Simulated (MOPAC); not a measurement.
# PM7 run of SiH3S2F (SMILES F[SiH](S)S)

Aim: the vertical ionisation energy of SiH3S2F at PM7, from 2 runs. 

Program for the calculation: MOPAC 23.2.5.

6 further runs of the same task are left out: 6 set aside as unsound or not needed.

**1. The system as given**

SiH3S2F has 7 atoms, charge 0, and is taken as a singlet. As SMILES, `F[SiH](S)S`. Geometry: optimised at PM7. This is one conformer, not always the lowest.

Bond lengths: F1–Si2 1.576 Å, Si2–S3 2.116 Å, Si2–S4 2.116 Å, Si2–H5 1.474 Å, S3–H6 1.355 Å, S4–H7 1.355 Å. Angles: F1–Si2–S3 110.5°, F1–Si2–S4 110.6°, S3–Si2–S4 106.1°, F1–Si2–H5 106.4°, S3–Si2–H5 111.7°, S4–Si2–H5 111.6°, Si2–S3–H6 101.9°, Si2–S4–H7 102.0°.

**2. Vibrational wavenumbers at PM7**

Contents of mol.mop:

```
PM7 FORCE THERMO(200,600,200) AUX(PRECISION=6) THREADS=1
job FH3S2Si

F     -1.101413 1    -1.294353 1     0.191418 1
Si    -0.008411 1    -0.195272 1    -0.095827 1
S      0.891479 1     0.444643 1     1.709255 1
S     -0.889010 1     1.525771 1    -0.954933 1
H      0.973867 1    -0.812638 1    -1.005132 1
H      1.510591 1    -0.685344 1     2.128980 1
H     -1.271139 1     1.068953 1    -2.172033 1
```

Command:

```bash
$ mopac mol.mop
```

mol.out:

```text
MOPAC v23.2.5
PM7 CALCULATION RESULTS
[...]
           Empirical Formula: H3 F Si S2  =     7 atoms
      MOLECULAR POINT GROUP   :   Cs
[...]
 DIPOLE           X         Y         Z       TOTAL
 POINT-CHG.     1.773    -1.276     2.086     3.020
 HYBRID        -1.239     0.151    -0.249     1.272
 SUM            0.534    -1.125     1.837     2.219
          GRADIENT NORM =   0.05495
[...]
          ZERO POINT ENERGY      18.526 KCAL/MOL
[...]
 FREQUENCY            77.89         S 4 -- H 7         +35.7% (117.8%)      0.5%
[...]
 FREQUENCY           132.90         Si2 -- S 3         +34.6% (206.1%)      0.1%
[...]
 FREQUENCY           901.14         F 1 -- Si2         +63.8% ( 98.4%)    100.0%
[...]
 FREQUENCY          2275.04         Si2 -- H 5         +99.5% (100.0%)    100.0%
[...]
 FREQUENCY          2476.12         S 4 -- H 7         +52.5% ( 72.5%)     99.6%
[...]
 FREQUENCY          2477.04         S 3 -- H 6         +52.5% ( 72.5%)    100.0%
[...]
   TEMP. (K)   PARTITION FUNCTION   H.O.F.    ENTHALPY  HEAT CAPACITY ENTROPY
                                   KCAL/MOL   CAL/MOLE    CAL/K/MOL  CAL/K/MOL
 298.00  VIB.     0.3718D+02                  2493.5309    15.3214    15.5528
         ROT.     0.2036D+06                   888.2803     2.9808    27.2720
         INT.     0.7569D+07                  3381.8112    18.3022    42.8248
         TRA.     0.1180D+28                  1480.4672     4.9680    40.1123
         TOT.                     -121.021    4862.2784    23.2702    82.9371
 200.00  VIB.     0.8996D+01                  1174.0539    11.4030    10.2357
         ROT.     0.1119D+06                   596.1613     2.9808    26.0834
[...]
           FORCE CONSTANT IN CARTESIAN COORDINATES (Millidynes/A)
    ATOM   CHEMICAL       X               Y               Z
   NUMBER   SYMBOL  FORCE CONSTANT  FORCE CONSTANT  FORCE CONSTANT
      1       F        5.571455        0.329162        0.349846
      2      Si        6.168497        3.701416        4.106414
      3       S        0.961165        2.728702        3.085561
      4       S        0.959068        3.675389        2.140969
      5       H        0.574891        0.934074        2.081906
      6       H        0.402961        0.705636        2.746760
      7       H        0.391388        3.200907        0.263062
[...]
 * JOB ENDED NORMALLY *
[...]
```

Wall time 0.18 s (1 thread of Arm Neoverse V2, shared host).

**3. The doublet cation: a single-point energy at PM7**

Contents of run.mop:

```
UHF DISP CHARGE=1 DOUBLET 1SCF PM7 AUX(PRECISION=6) THREADS=1


F     -1.101413 1    -1.294353 1     0.191418 1
Si    -0.008411 1    -0.195272 1    -0.095827 1
S      0.891479 1     0.444643 1     1.709255 1
S     -0.889010 1     1.525771 1    -0.954933 1
H      0.973867 1    -0.812638 1    -1.005132 1
H      1.510591 1    -0.685344 1     2.128980 1
H     -1.271139 1     1.068953 1    -2.172033 1
```

Command:

```bash
$ mopac run.mop
```

run.out (excerpt; [...] marks lines left out):

```text
MOPAC v23.2.5
PM7 CALCULATION RESULTS
[...]
           Empirical Formula: H3 F Si S2  =     7 atoms
      MOLECULAR POINT GROUP   :   Cs
[...]
     SCF FIELD WAS ACHIEVED
[...]
                              SUM =         97.05055 KCAL/MOL = FINAL HEAT OF FORMATION
          TOTAL ENERGY            =       -955.05733 EV
          ELECTRONIC ENERGY       =      -2286.02488 EV
          CORE-CORE REPULSION     =       1330.96755 EV
          COSMO AREA              =        127.38 SQUARE ANGSTROMS
          COSMO VOLUME            =        119.18 CUBIC ANGSTROMS
          IONIZATION POTENTIAL    =         13.940495 EV
          ALPHA SOMO LUMO (EV)    =        -13.987 -7.570
          BETA  SOMO LUMO (EV)    =        -13.940 -9.112
          NO. OF ALPHA ELECTRONS  =         13
          NO. OF BETA  ELECTRONS  =         12
          MOLECULAR WEIGHT        =        114.2276         POINT GROUP:  Cs
[...]
                             CARTESIAN COORDINATES
   1    F       -1.101413000    -1.294353000     0.191418000
   2   Si       -0.008411000    -0.195272000    -0.095827000
   3    S        0.891479000     0.444643000     1.709255000
   4    S       -0.889010000     1.525771000    -0.954933000
   5    H        0.973867000    -0.812638000    -1.005132000
   6    H        1.510591000    -0.685344000     2.128980000
   7    H       -1.271139000     1.068953000    -2.172033000
           Empirical Formula: H3 F Si S2  =     7 atoms
      MOLECULAR POINT GROUP   :   Cs
[...]
              NET ATOMIC CHARGES AND DIPOLE CONTRIBUTIONS
  ATOM NO.   TYPE          CHARGE      No. of ELECS.   s-Pop       p-Pop       d-Pop
    1          F          -0.284364        7.2844     1.92314     5.36122
    2         Si           0.241386        3.7586     0.82909     2.68659     0.24294
    3          S           0.622066        5.3779     1.83620     3.40721     0.13453
    4          S          -0.079922        6.0799     1.86853     4.10603     0.10537
    5          H           0.131535        0.8685     0.86847
    6          H           0.156614        0.8434     0.84339
    7          H           0.212686        0.7873     0.78731
 DIPOLE           X         Y         Z       TOTAL
 POINT-CHG.     5.788     0.974     2.837     6.519
 HYBRID        -1.071    -0.833     0.208     1.373
 SUM            4.717     0.141     3.045     5.616
[...]
 * JOB ENDED NORMALLY *
[...]
```

It took 0.04 s on 1 thread of Arm Neoverse V2, shared host.

**4. What came out**

At PM7:

| quantity | value |
| --- | --- |
| run 2, PM7: heat of formation | -121.0 kcal/mol |
| run 2, PM7: lowest harmonic wavenumber | 78 cm⁻¹ |
| run 2, PM7: highest harmonic wavenumber | 2477 cm⁻¹ |
| run 2, PM7: zero-point energy | 77.5 kJ/mol |
| doublet cation: total energy | -35.09771 Eh |
| doublet cation: HOMO energy (over α and β) | -13.94 eV |
| doublet cation: LUMO energy (over α and β) | -9.11 eV |
| doublet cation: dispersion energy | -1.17 kJ/mol |
| doublet cation: heat of formation | 97.1 kcal/mol |
| doublet cation: ⟨S²⟩ | 0.777 |
| vertical ionisation energy (to the doublet cation) | 9.456 eV |

What this shows: Removing an electron at fixed nuclei costs 9.46 eV (218 kcal/mol). All 15 modes (run 2, PM7) are real, so the shape is a minimum at this level.
